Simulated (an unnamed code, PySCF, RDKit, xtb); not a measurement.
**Solving BSiNH3F+, step by step**

Only the formula BSiNH3F+ is given (charge +1, odd number of electrons). Aim: find the structure of lowest free energy at 298.15 K, then its properties.

Plan: many cheap relaxations first (GFN2-xTB), then density-functional screening, relaxation at r2SCAN-D4/def2-SVP, vibrations and a final energy. The numbers are computed, not measured.

6 further runs of the same task are left out: 6 set aside as unsound or not needed.

## 1. Drawing up candidates

A program enumerates the bonding patterns with one Lewis structure each (two rings at most, one unusual centre or charged pair), with their diastereomers. O–O, O–halogen and N–halogen bonds and N–N–N chains are not drawn. That gives 33 candidates.

c061 [BH][NH2+][Si]F; c068 [NH3+]/B=[Si]/F; c115 [NH3+]/B=[Si]\F; c134 F[B][NH2+][SiH]; c173 [NH2+]=[SiH][B]F; c189 B/[NH+]=[Si]/F; c209 [NH][B+][SiH2]F; c220 [B]=[NH+][SiH2]F; c259 [NH3+]/[Si]=B\F; c265 B/[NH+]=[Si]\F; c278 F[Si@@H]1[B][NH2+]1; c325 FB1[NH2+][SiH]1; c337 [NH][SiH2][B+]F; c374 [NH2+]=[Si]BF; c376 [BH][Si](=[NH2+])F; c424 [B][NH2+][SiH]F; c438 [BH+][N][SiH2]F; c449 [B]=[Si]([NH3+])F; c514 [NH2+]=B[SiH]F; c543 B=[NH+][SiH]F; c546 F[B+][N][SiH3]; c583 F/B=[NH+]\[SiH2]; c593 F[Si]1B[NH2+]1; c645 FB[NH+]=[SiH]; c647 [NH][SiH+]BF; c681 [NH3+]/[Si]=B/F; c714 FB[N][SiH2+]; c802 [BH+][Si@H]([NH])F; c803 [NH]B(F)[SiH2+]; c838 B[Si+]([NH])F; c932 [NH]B[SiH+]F; c960 F/B=[NH+]/[SiH2]; c994 B[N][SiH+]F.

Candidates are built by distance geometry, with a force field where one applies, in up to four conformers (letters a to d). 7 starts with atoms placed at random are added, to find patterns that the rules miss.

## 2. Search with GFN2-xTB

All 88 starts are relaxed the same way. One of them, c337a (enumerated, embedded by distance geometry), in full:

start.xyz

```xyz
7
c337a
B     -0.223521    -0.387029    -0.637533
F     -0.463377    -1.515879    -0.007654
N     -0.776649     2.678627    -0.191526
Si     0.362275     1.541035    -0.939975
H     -1.758836     2.461130    -0.433127
H      1.719573     1.658113    -0.352004
H      0.399692     1.611862    -2.379031
```

On the command line:

```
xtb start.xyz --gfn 2 --opt --chrg 1 --uhf 1
```

The program printed (excerpt; [...] marks lines left out):

```text
* xtb version 6.7.1
[...]
          :  # basis functions                  25          :
[...]
          :  # electrons                        21          :
[...]
          :  Hamiltonian                  GFN2-xTB          :
[...]
          :  net charge                          1          :
          :  unpaired electrons                  1          :
[...]
   *** convergence criteria satisfied after 21 iterations ***
[...]
   *** GEOMETRY OPTIMIZATION CONVERGED AFTER 32 ITERATIONS ***
[...]
   *** convergence criteria satisfied after 3 iterations ***
[...]
         ::                     SUMMARY                     ::
         :::::::::::::::::::::::::::::::::::::::::::::::::::::
         :: total energy             -11.715174533926 Eh    ::
         :: gradient norm              0.000216268288 Eh/a0 ::
         :: HOMO-LUMO gap              2.739349079097 eV    ::
         ::.................................................::
         :: SCC energy               -11.820293939538 Eh    ::
         :: -> isotropic ES            0.152133908377 Eh    ::
         :: -> anisotropic ES         -0.006747807794 Eh    ::
         :: -> anisotropic XC         -0.001053615223 Eh    ::
         :: -> dispersion             -0.002456660233 Eh    ::
         :: repulsion energy           0.105119405612 Eh    ::
         :: add. restraining           0.000000000000 Eh    ::
         :: total charge               1.000000000000 e     ::
         :::::::::::::::::::::::::::::::::::::::::::::::::::::
[...]
        11        1.0000           -0.5458223             -14.8526 (HOMO)
        12                         -0.4451530             -12.1132 (LUMO)
[...]
          | TOTAL ENERGY              -11.715174533926 Eh   |
          | GRADIENT NORM               0.000216268288 Eh/α |
          | HOMO-LUMO GAP               2.739349079097 eV   |
           -------------------------------------------------
[...]
```

## 3. Distinct minima at GFN2-xTB

88 of the 88 relaxations converged; 49 ended on a minimum already found. 39 distinct structures remain, the lowest 22 here:

```tsv
label	start	SMILES after	spin	energy (kcal/mol)	note
c994c	drawn	B[N][SiH+]F	doublet	0.0	
c645b	drawn	FB[NH+]=[SiH]	doublet	6.5	
c514b	drawn	[NH2+]=B[SiH]F	doublet	12.0	
c278a	drawn	[NH2+]=B[SiH]F	doublet	12.2	bonds changed
c593a	drawn	[NH2][BH][Si][F] ‡	doublet	12.2	bonds changed
c714c	drawn	FB[N][SiH2+]	doublet	13.0	
c388	random and drawn	[F][SiH]1[BH][NH]1 ‡	doublet	17.0	
c438a	drawn	[BH+][N][SiH2]F	doublet	18.3	
c374b	drawn	[NH2+]=[Si]BF	doublet	19.8	
c189a	drawn	B/[NH+]=[Si]/F	doublet	19.9	
c265a	drawn	B/[NH+]=[Si]\F	doublet	20.4	
c134a	drawn	[NH2][B]([F])[SiH] ‡	doublet	21.5	bonds changed
c543d	drawn	B=[NH+][SiH]F	doublet	21.7	
c543c	drawn	B=[NH+][SiH]F	doublet	22.1	
c546b	drawn	F[B+][N][SiH3]	doublet	24.0	
c337a	drawn	[F][B]1[NH][SiH2]1 ‡	doublet	24.5	bonds changed
c583b	drawn	F/B=[NH+]\[SiH2]	doublet	25.5	
c830	random	[F][B][NH][SiH2] ‡	doublet	25.7	
c932a	drawn	[NH]B[SiH+]F	doublet	29.7	
c209b	drawn	[NH][B+][SiH2]F	doublet	35.3	
c376a	drawn	[BH][Si](=[NH2+])F	doublet	40.1	
c173a	drawn	[NH2+]=[SiH][B]F	doublet	40.2
```

‡ marks the bonded skeleton alone, with all bonds drawn single: no Lewis structure was assigned that passes a check against the bond lengths.

GFN2-xTB has no spin polarisation, so it can't rank spin states and is rough for open shells.

## 4. Screening with a density functional

A choice of the minima (the low ones first, few conformers of a pattern, up to a cap) and the lowest that fell apart get a single point at r2SCAN-D4/def2-SVP on the tight-binding geometry, and one at HF/STO-3G for comparison. Within 40 kcal/mol but not screened, among others: c583b, c830, c932a, c209b. The first, c994c:

input.yaml

```yaml
crystal:
  periodic: [false, false, false]
  atoms:
    - symbol: B
      position_ang: [0.331560, -1.299047, -0.481823]
    - symbol: F
      position_ang: [0.345765, 2.215870, -2.226997]
    - symbol: "N"
      position_ang: [0.481867, 0.005025, -0.643714]
    - symbol: Si
      position_ang: [0.684945, 1.632526, -0.809118]
    - symbol: H
      position_ang: [1.145189, -2.114687, -0.735153]
    - symbol: H
      position_ang: [-0.641639, -1.830893, -0.080338]
    - symbol: H
      position_ang: [1.123369, 2.625633, 0.122123]
basis:
  gaussian:
    orbitals: def2-SVP
total_charge: 1
magnetization:
  spin_polarized: true
  initial_magnetization: 1
hamiltonian:
  xc: {name: r2SCAN}
  dispersion: d4
scf:
  lower_state_search: "off"
output:
  orbitals: {seedname: orbitals}
```

On the command line:

```
dft run input.yaml --threads 1 --pin off --max-ram 2610MiB --events-out events.jsonl --progress --plain --runs-dir runs
```

The program printed (excerpt; [...] marks lines left out):

```text
Warning: RAYON_NUM_THREADS=1 ignored (pool sized by the plan → 1); use --threads N
Functional definition: r2SCAN
  name "r2SCAN"
[...]
844 factors; their error is unknown
[...]
mean field -12792.01053933 eV, -470.0977165842 hartree, gradient 6.7e-6 eV, S^2 0.756034; 0 other end points of the search recorded, 0 dependent functions left out
reference -12792.01055052 eV, -470.0977169955 hartree; 19, 18 occupied and 56, 57 virtual orbitals, 844 factors
Total energy: -12792.03447596 eV, -470.0985962392 hartree
Checks for a lower state left out: stability, starts, cluster_reference, orbital_swaps, neighbouring_geometries, increment
```

Wall time 2.8 s (1 thread of Intel Xeon 6975P-C (Granite Rapids), shared host).

Relative energies in kcal/mol, each column from its lowest structure that stays in one piece:

```tsv
label	SMILES	spin	GFN2-xTB	HF/STO-3G	r2SCAN-D4/def2-SVP
c645b	FB[NH+]=[SiH]	doublet	6.5	0.0	0.0
c337a	[F][B]1[NH][SiH2]1 ‡	doublet	24.5	31.2	7.3
c514b	[NH2+]=B[SiH]F	doublet	12.0	54.5	8.9
c278a	[NH2+]=B[SiH]F	doublet	12.2	54.8	9.4
c593a	[NH2][BH][Si][F] ‡	doublet	12.2	28.7	10.4
c543d	B=[NH+][SiH]F	doublet	21.7	39.1	11.5
c388	[F][SiH]1[BH][NH]1 ‡	doublet	17.0	62.1	13.1
c543c	B=[NH+][SiH]F	doublet	22.1	41.7	13.5
c265a	B/[NH+]=[Si]\F	doublet	20.4	26.2	14.7
c134a	[NH2][B]([F])[SiH] ‡	doublet	21.5	23.8	18.0
c189a	B/[NH+]=[Si]/F	doublet	19.9	30.8	18.7
c714c	FB[N][SiH2+]	doublet	13.0	20.9	25.4
c546b	F[B+][N][SiH3]	doublet	24.0	34.9	28.3
c994c	B[N][SiH+]F	doublet	0.0	62.2	29.5
c374b	[NH2+]=[Si]BF	doublet	19.8	46.6	30.0
c438a	[BH+][N][SiH2]F	doublet	18.3	65.2	31.0
c074	[BH][N][SiH].[FH] ‡	doublet	42.1	73.5	41.8
```

‡ marks the bonded skeleton alone, with all bonds drawn single: no Lewis structure was assigned that passes a check against the bond lengths.

Measured from c645b, GFN2-xTB misplaces c994c by 36 kcal/mol against r2SCAN-D4/def2-SVP, so minima dropped on its energies alone could hide the lowest isomer.

## 5. A second chance for lost patterns

Some ordinary bonding patterns rearranged or fell apart under GFN2-xTB. Their starts are relaxed at r2SCAN-D4/def2-SVP instead (label ending in r). The first, c325ar:

input.yaml

```yaml
crystal:
  periodic: [false, false, false]
  atoms:
    - {symbol: B, position_ang: [-0.425582, 0.636439, -1.425688]}
    - {symbol: F, position_ang: [-0.681272, 0.033149, -2.729835]}
    - {symbol: N, position_ang: [0.553654, 0.987489, -0.332735]}
    - {symbol: Si, position_ang: [-1.013021, 1.507999, 0.231091]}
    - {symbol: H, position_ang: [1.180212, 1.769218, -0.634174]}
    - {symbol: H, position_ang: [0.909585, 0.169757, 0.168790]}
    - {symbol: H, position_ang: [-1.250036, 2.925547, -0.173684]}
basis:
  gaussian: {orbitals: def2-SVP}
total_charge: 1
magnetization: {spin_polarized: true, initial_magnetization: 1}
hamiltonian: {xc: {name: r2SCAN}, dispersion: d4}
relax: {f_tol: 0.01}
output: {orbitals: {seedname: orbitals}}
```

On the command line:

```
dft run input.yaml --threads 1 --pin off --max-ram 2610MiB --events-out events.jsonl --progress --plain --runs-dir runs
```

The program printed (excerpt; [...] marks lines left out):

```text
Warning: RAYON_NUM_THREADS=1 ignored (pool sized by the plan → 1); use --threads N
[...]
[... 2 set-up lines as earlier in the session ...]
[...]
844 factors; their error is unknown
[...]
mean field -12790.87949181 eV, -470.0561513546 hartree, gradient 3.8e-5 eV, S^2 0.776783; 2 other end points of the search recorded, 0 dependent functions left out
[...]
reference -12790.87950186 eV, -470.0561517238 hartree; 19, 18 occupied and 56, 57 virtual orbitals, 844 factors
[...]
Atom 2 at     0.540112     0.987929    -0.447822 Å, force    -0.007949     0.000750    -0.006482 eV/Å
Atom 3 at    -1.305071     1.585597     0.030486 Å, force    -0.003702     0.000375     0.006805 eV/Å
Atom 4 at     1.272679     1.656371    -0.729871 Å, force     0.001959     0.000031     0.002082 eV/Å
Atom 5 at     0.990843     0.210100     0.058219 Å, force     0.003285    -0.001584     0.001869 eV/Å
Atom 6 at    -1.238589     3.066415     0.178253 Å, force     0.001157     0.001370    -0.000394 eV/Å
Dipole moment:     0.327213     0.319189     0.549908 e Å
```

Run time: 40 s. Hardware: 1 thread of Intel Xeon 6975P-C (Granite Rapids), shared host.

Energies at r2SCAN-D4/def2-SVP after that relaxation, from the lowest structure of the screen (which was not relaxed at this level):

```tsv
label	SMILES	spin	energy (kcal/mol)
c325ar	FB1[NH2+][SiH]1	doublet	13.6
c593ar	F[Si]1B[NH2+]1	doublet	29.4
c337ar	[NH][SiH2][B+]F	doublet	62.9
```

## 6. Third filter: density-functional geometries

6 candidates are relaxed at r2SCAN-D4/def2-SVP (chosen among the lowest in one piece). The first, c645b:

input.yaml

```yaml
crystal:
  periodic: [false, false, false]
  atoms:
    - {symbol: B, position_ang: [-1.198187, 1.561265, 1.199996]}
    - {symbol: F, position_ang: [-1.299133, 0.872077, 0.100225]}
    - {symbol: "N", position_ang: [-0.101946, 2.514480, 1.226294]}
    - {symbol: Si, position_ang: [0.996880, 2.760354, -0.041481]}
    - {symbol: H, position_ang: [-1.934476, 1.418593, 2.089501]}
    - {symbol: H, position_ang: [-0.010893, 3.064737, 2.079997]}
    - {symbol: H, position_ang: [1.001573, 2.048117, -1.320026]}
basis:
  gaussian:
    orbitals: def2-SVP
total_charge: 1
magnetization:
  spin_polarized: true
  initial_magnetization: 1
hamiltonian:
  xc: r2scan
  dispersion: d4
relax:
  f_tol: 0.003
```

On the command line:

```
dft run input.yaml --threads 1 --pin off --max-ram 2610MiB --events-out events.jsonl --progress --plain --runs-dir runs
```

The program printed (excerpt; [...] marks lines left out):

```text
Warning: RAYON_NUM_THREADS=1 ignored (pool sized by the plan → 1); use --threads N
[...]
[... 2 set-up lines as earlier in the session ...]
[...]
844 factors; their error is unknown
[...]
mean field -12793.28874047 eV, -470.1446896096 hartree, gradient 2.7e-5 eV, S^2 0.755310; 0 other end points of the search recorded, 0 dependent functions left out
[...]
reference -12793.28875151 eV, -470.1446900154 hartree; 19, 18 occupied and 56, 57 virtual orbitals, 844 factors
[...]
Atom 2 at    -0.074777     2.528639     1.208894 Å, force     0.000846     0.001168     0.000810 eV/Å
Atom 3 at     1.042553     2.814094    -0.007111 Å, force     0.000528    -0.000264    -0.001325 eV/Å
Atom 4 at    -1.924318     1.433455     2.094781 Å, force     0.000085    -0.000047    -0.000232 eV/Å
Atom 5 at    -0.012711     3.063909     2.081570 Å, force    -0.000727    -0.000977    -0.000612 eV/Å
Atom 6 at     0.904256     2.003964    -1.259100 Å, force    -0.000192    -0.000008     0.000290 eV/Å
Dipole moment:     0.737498     0.661063     0.052958 e Å
```

Run time: 32 s. Hardware: 1 thread of Intel Xeon 6975P-C (Granite Rapids), shared host.

Energy change by step (eV): 0.0000, -0.0797, -0.0925, -0.0932, -0.0933, -0.0936, -0.0936, -0.0936.

After the run. Bond lengths: B1–F2 1.308 Å, B1–N3 1.487 Å, N3–Si4 1.676 Å, B1–H5 1.195 Å, N3–H6 1.026 Å, Si4–H7 1.498 Å. Angles: F2–B1–N3 116.1°, B1–N3–Si4 126.0°, F2–B1–H5 124.1°, N3–B1–H5 119.8°, B1–N3–H6 114.8°, Si4–N3–H6 119.2°, N3–Si4–H7 116.9°.

## 7. Ranking at r2SCAN-D4/def2-SVP

```tsv
label	spin	r2SCAN-D4/def2-SVP (kcal/mol)	r2SCAN-D4/def2-SVP, relaxed (kcal/mol)	time	note
c645b	doublet	0.0	0.0	32 s	
c543d	doublet	11.5	0.1	82 s	rearranged to [BH]1[NH][SiH][F]1 ‡
c337a	doublet	7.3	8.0	39 s	
c514b	doublet	8.9	9.0	36 s	
c278a	doublet	9.4	9.0	32 s	same minimum as c514b
c593a	doublet	10.4	10.0	30 s
```

‡ marks the bonded skeleton alone, with all bonds drawn single: no Lewis structure was assigned that passes a check against the bond lengths.

c645b: Bond lengths: B1–F2 1.308 Å, B1–N3 1.487 Å, N3–Si4 1.676 Å, B1–H5 1.195 Å, N3–H6 1.026 Å, Si4–H7 1.498 Å. Angles: F2–B1–N3 116.1°, B1–N3–Si4 126.0°, F2–B1–H5 124.1°, N3–B1–H5 119.8°, B1–N3–H6 114.8°, Si4–N3–H6 119.2°, N3–Si4–H7 116.9°.

c543d: Bond lengths: B1–F2 1.487 Å, B1–N3 1.390 Å, F2–Si4 1.886 Å, N3–Si4 1.749 Å, B1–H5 1.186 Å, N3–H6 1.019 Å, Si4–H7 1.495 Å. Angles: B1–F2–Si4 87.9°, F2–B1–N3 100.4°, B1–N3–Si4 96.8°, F2–Si4–N3 74.9°, F2–B1–H5 118.6°, N3–B1–H5 141.0°, B1–N3–H6 128.2°, Si4–N3–H6 134.9°, F2–Si4–H7 102.8°, N3–Si4–H7 117.6°.

c337a: Bond lengths: B1–F2 1.268 Å, B1–N3 1.344 Å, N3–Si4 1.780 Å, N3–H5 1.028 Å, Si4–H6 1.476 Å, Si4–H7 1.476 Å. Angles: F2–B1–N3 160.2°, B1–N3–Si4 91.4°, B1–N3–H5 132.7°, Si4–N3–H5 136.0°, N3–Si4–H6 115.7°, N3–Si4–H7 115.7°, H6–Si4–H7 123.1°. A long bond or contact: B1–Si4 2.256 Å.

c514b: Bond lengths: B1–N3 1.338 Å, B1–Si4 1.894 Å, F2–Si4 1.592 Å, N3–H5 1.024 Å, N3–H6 1.024 Å, Si4–H7 1.469 Å. Angles: N3–B1–Si4 179.5°, B1–Si4–F2 116.9°, B1–N3–H5 123.5°, B1–N3–H6 123.5°, B1–Si4–H7 127.3°, F2–Si4–H7 115.8°, H5–N3–H6 113.0°.

## 8. Are they minima? Harmonic frequencies

The lowest few in one piece go on as finalists (c514b, c593a drop out). Harmonic vibrations at r2SCAN-D4/def2-SVP test each finalist and give the zero-point energy and the thermal terms. The first, c645b:

input.yaml

```yaml
crystal:
  periodic: [false, false, false]
  atoms:
    - {symbol: B, position_ang: [-1.189265, 1.546181, 1.158836]}
    - {symbol: F, position_ang: [-1.291920, 0.849382, 0.056635]}
    - {symbol: "N", position_ang: [-0.074777, 2.528639, 1.208894]}
    - {symbol: Si, position_ang: [1.042553, 2.814094, -0.007111]}
    - {symbol: H, position_ang: [-1.924318, 1.433455, 2.094781]}
    - {symbol: H, position_ang: [-0.012711, 3.063909, 2.081570]}
    - {symbol: H, position_ang: [0.904256, 2.003964, -1.259100]}
basis:
  gaussian:
    orbitals: def2-SVP
total_charge: 1
magnetization:
  spin_polarized: true
  initial_magnetization: 1
hamiltonian:
  xc: r2scan
  dispersion: d4
scf:
  lower_state_search: off
phonons: {}
```

On the command line:

```
dft run input.yaml --threads 1 --pin off --max-ram 2610MiB --events-out events.jsonl --progress --plain --runs-dir runs
```

The program printed (excerpt; [...] marks lines left out):

```text
Warning: RAYON_NUM_THREADS=1 ignored (pool sized by the plan → 1); use --threads N
[... 2 set-up lines as earlier in the session ...]
[...]
844 factors; their error is unknown
[...]
mean field -12793.38222188 eV, -470.1481249882 hartree, gradient 3.1e-6 eV, S^2 0.755771; 0 other end points of the search recorded, 0 dependent functions left out
[...]
reference -12793.38223295 eV, -470.1481253951 hartree; 19, 18 occupied and 56, 57 virtual orbitals, 844 factors
[...]
Atom 5 at    -0.012711     3.063909     2.081570 Å, force    -0.000690    -0.000961    -0.000640 eV/Å
Atom 6 at     0.904256     2.003964    -1.259100 Å, force    -0.000107     0.000003     0.000178 eV/Å
Dipole moment:     0.737490     0.661062     0.052967 e Å
Vibrations: 162.26 167.56 313.04 516.79 735.60 738.08 821.86 899.54 1022.19 1100.47 1259.14 1396.02 2165.65 2737.89 3516.99 cm⁻¹, zero-point energy 1.088152 eV
Checks for a lower state left out: stability, starts, cluster_reference, orbital_swaps, neighbouring_geometries, increment
```

Wall time 61 s (1 thread of Intel Xeon 6975P-C (Granite Rapids), shared host).

## 9. Zero-point energy and free-energy terms

At 298.15 K and 1 atm, ideal gas, rigid rotor and harmonic oscillator:

```tsv
label	SMILES	spin	point group	lowest mode (cm⁻¹)	zero-point (kcal/mol)	G − E (kcal/mol)
c645b	FB[NH+]=[SiH]	doublet	Cs	162	25.1	7.0
c543d	[BH]1[NH][SiH][F]1 ‡	doublet	C1	261	25.2	7.4
c337a	[F][B]1[NH][SiH2]1 ‡	doublet	Cs	211	23.5	5.6
```

Chiral structures get −RT ln 2 for their mirror image.

‡ marks the bonded skeleton alone, with all bonds drawn single: no Lewis structure was assigned that passes a check against the bond lengths.

## 10. Last filter: a higher level

Each finalist gets a single point at CCSD(T)/def2-SVP + MP2/def2-TZVPP - MP2/def2-SVP.

c645b, CCSD(T)/def2-SVP:

Edit input.yaml of step 8 so:

```diff
@@ -13,3 +13,5 @@
     orbitals: def2-SVP
-total_charge: 1
+correlation:
+  method: ccsd_t
+  frozen_orbitals: {"N": 1, H: 0, F: 1, Si: 5, B: 1}
 magnetization:
@@ -17,7 +19,4 @@
   initial_magnetization: 1
-hamiltonian:
-  xc: r2scan
-  dispersion: d4
 scf:
-  lower_state_search: off
-phonons: {}
+  omitted_lower_state_checks: [cluster_reference]
+total_charge: 1
```

On the command line:

```
dft run input.yaml --threads 1 --pin off --max-ram 2610MiB --events-out events.jsonl --progress --plain --runs-dir runs
```

The program printed (excerpt; [...] marks lines left out):

```text
Warning: RAYON_NUM_THREADS=1 ignored (pool sized by the plan → 1); use --threads N
Functional definition: HF
  name "HF"
[...]
736 factors; integrals over basis functions are off by at most 1.2e-3 eV
[...]
mean field -12757.24996654 eV, -468.8202890957 hartree, gradient 2.9e-6 eV, S^2 0.758643; 1 other end points of the search recorded, 0 dependent functions left out
8 core orbitals not correlated: weight in the atoms' cores, before any rotation towards them, 1.000 or more for the frozen orbitals, at most 0.000 for the correlated occupied ones
reference -12757.24996654 eV, -468.8202890957 hartree; 11, 10 occupied and 56, 57 virtual orbitals, 736 factors
second order -13.27545576 eV of doubles, -0.00000000 eV of singles
cycle   1  -13.60862860 eV  change   -3.3e-1 eV  update   9.8e-2
[...]
cycle  11  -14.10159885 eV  change    4.7e-6 eV  update   2.2e-5
perturbative correction -0.36754854 eV, -0.0135071599 hartree
Total energy: -12771.71911394 eV, -469.3520204550 hartree
Checks for a lower state left out: cluster_reference
```

Wall time 6 s (1 thread of Intel Xeon 6975P-C (Granite Rapids), shared host).

## 11. c645b at MP2/def2-TZVPP

input.yaml

```yaml
crystal:
  periodic: [false, false, false]
  atoms:
    - symbol: B
      position_ang: [-1.189265, 1.546181, 1.158836]
    - symbol: F
      position_ang: [-1.291920, 0.849382, 0.056635]
    - symbol: N
      position_ang: [-0.074777, 2.528639, 1.208894]
    - symbol: Si
      position_ang: [1.042553, 2.814094, -0.007111]
    - symbol: H
      position_ang: [-1.924318, 1.433455, 2.094781]
    - symbol: H
      position_ang: [-0.012711, 3.063909, 2.081570]
    - symbol: H
      position_ang: [0.904256, 2.003964, -1.259100]
basis:
  gaussian: {orbitals: def2-TZVPP}
total_charge: 1
magnetization: {spin_polarized: true, initial_magnetization: 1}
correlation: {method: mp2, frozen_orbitals: {"N": 1, H: 0, F: 1, Si: 5, B: 1}}
```

On the command line:

```
dft run input.yaml --threads 1 --pin off --max-ram 2610MiB --events-out events.jsonl --progress --plain --runs-dir runs
```

The program printed (excerpt; [...] marks lines left out):

```text
Warning: RAYON_NUM_THREADS=1 ignored (pool sized by the plan → 1); use --threads N
[... 2 set-up lines as earlier in the session ...]
[...]
1075 factors; integrals over basis functions are off by at most 1.0e-3 eV
[...]
mean field -12766.04784610 eV, -469.1436052062 hartree, gradient 6.6e-6 eV, S^2 0.759791; 2 other end points of the search recorded, 0 dependent functions left out
8 core orbitals not correlated: weight in the atoms' cores, before any rotation towards them, 1.000 or more for the frozen orbitals, at most 0.000 for the correlated occupied ones
reference -12766.04784610 eV, -469.1436052062 hartree; 11, 10 occupied and 158, 159 virtual orbitals, 1075 factors
second order -16.86222375 eV of doubles, -0.00000000 eV of singles
Total energy: -12782.91006986 eV, -469.7632804995 hartree
```

It took 6 s on 1 thread of Intel Xeon 6975P-C (Granite Rapids), shared host.

[end of part 1 of 2]
